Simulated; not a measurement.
**GaAs: one candidate of a structure search**

The task: take a trial cell of GaAs to zero force and stress.

Program: an electronic-structure code. Level of theory: DFT PBE+D3(BJ), scalar-relativistic, plane waves, PAW. These are calculated values, not measurements.

## Step 1: The structure to begin with

Symmetry: P3m1, No. 156, trigonal system. The conventional cell has a = 4.250 Å, b = 4.250 Å, c = 18.000 Å, α = 90.00°, β = 90.00°, γ = 120.00°. Ga (site symmetry 3m) is surrounded by 3 As at 2.45 Å. As (site symmetry 3m) is surrounded by 3 Ga at 2.45 Å.

As a file:

```
Ga As
1.0
     4.24980    0.00000    0.00000
    -2.12490    3.68044    0.00000
     0.00000    0.00000   18.00000
Ga As
2 2
Direct
  0.33333 0.66667 0.39500
  0.66667 0.33333 0.60500
  0.00000 0.00000 0.39500
  0.33333 0.66667 0.60500
```

Recipe of the guess: sheets of the BeSb type as a bilayer. Its size is a rough estimate.

It is a sheet, periodic along a and b, with vacuum along c; volumes and pressures of the box carry no meaning, and space groups named for it are those of the box.

## Step 2: The guess as it stands, on a coarse mesh

The input, input.yaml:

```yaml
crystal:
  lattice:
    - [4.24980426, 0.0, 0.0]
    - [-2.12490213, 3.68043919, 0.0]
    - [0.0, 0.0, 18.0]
  atoms:
    - { symbol: Ga, position: [0.33333333, 0.66666667, 0.395] }
    - { symbol: Ga, position: [0.66666667, 0.33333333, 0.605] }
    - { symbol: As, position: [0.0, 0.0, 0.395] }
    - { symbol: As, position: [0.33333333, 0.66666667, 0.605] }
  periodic: [true, true, false]
basis:
  ecutwfc: 420
kpoints:
  mp_grid: { grid: [6, 6, 1] }
hamiltonian:
  xc: pbe
  dispersion: d3bj
scf:
  occupations: { method: gaussian, width: 0.1 }
  lower_state_search: "off"
output:
  forces: true
  stress: true
  eigenvalues: true
```

On the command line:

```bash
$ dft run input.yaml --threads 1 --pin off --max-ram 2560MiB --backend cpu --events-out ev --progress --plain --runs-dir out
```

Standard output, cut to the lines that bear on the results:

```text
Warning: crystal.periodic: the lattice vector that does not repeat stood 0.000° off the slab's normal, 18.000 Å along it as the deck builds it. The run solves the slab on a vector along the normal, 31.360 Å long, with every atom where it was (on the deck's vector they left 14.22 Å outside [...]
Warning: the atoms were moved onto the symmetric positions of the space group found under crystal.symmetry.tolerance 1.0e-5 (fractional; no operation is sought that the atoms, as they stand in a round, miss by more than twice it, and no atom is moved by as much as it), and the run uses [...]
Warning: RAYON_NUM_THREADS=1 ignored (pool sized by the plan → 1); use --threads N
[...]
Pseudopotentials: kind: paw
Pseudopotential: Ga, paw, valence charge 13, recommended cutoff 420 eV (normal), Ga.paw
Pseudopotential: As, paw, valence charge 15, recommended cutoff 420 eV (normal), As.paw
Functional definition: PBE
[...]
Crystal: 4 atoms, lattice volume = 490.506 Å³
[...]
k-points: 7 of 36 (time reversal used)
[...]
SCF iter   1: F=—  HF=-17278.476291 eV  |F-HF|=—  |Δ(HF+E_count)|=         —  Δρ=1.46e-3  dr2=3.56e-2  ethr=1.77e-3  ⟨swp⟩=9.1  Hψ=1155  notcnv=0
[...]
SCF iter  10: F=-17278.467192 eV  HF=-17278.467192 eV  |F-HF|=2.75e-8  |Δ(HF+E_count)|=   3.81e-7  Δρ=1.25e-6  dr2=1.16e-8  ethr=1.79e-10  ⟨swp⟩=15.1  Hψ=1193  notcnv=0
[...]
SCF converged after 10 iterations
Free energy (F): -17278.467192 eV
[...]
E sigma→0 (E₀):  -17278.461168 eV
Entropy (-TS):   -0.012048 eV (-3.012 meV/atom)
Fermi energy:    -5.092832 eV
[...]
--- Forces (eV/Å), atoms counted from 1 ---
  atom   1  Ga     0.00000000    -0.00000000     0.19318712
  atom   2  Ga     0.00000000    -0.00000000     0.00485284
  atom   3  As    -0.00000000     0.00000000    -0.02338845
  atom   4  As    -0.00000000     0.00000000    -0.17465852
[...]
--- 2D stress c σ (N/m, compression-positive) ---
       -4.535758      -0.000000       0.000000
       -0.000000      -4.535758       0.000000
        0.000000       0.000000       0.000000
  P = ½ c Tr σ = -4.5358 N/m
--- Band table (eV; the first three rows and the last of 7) ---
[...]
  ° read free of the cell's end (the report's vacuum.weakly_bound_levels)
```

Run time: 19 s. Hardware: 1 thread of Intel Xeon at 2.50GHz (Skylake/Cascade Lake), shared host; peak memory 0.58 GiB.

The probe gives largest force 0.19 eV/Å, gap on this mesh none (metal). A guess like this is first relaxed loosely on the coarse mesh.

(Part 1 of 3 ends here.)
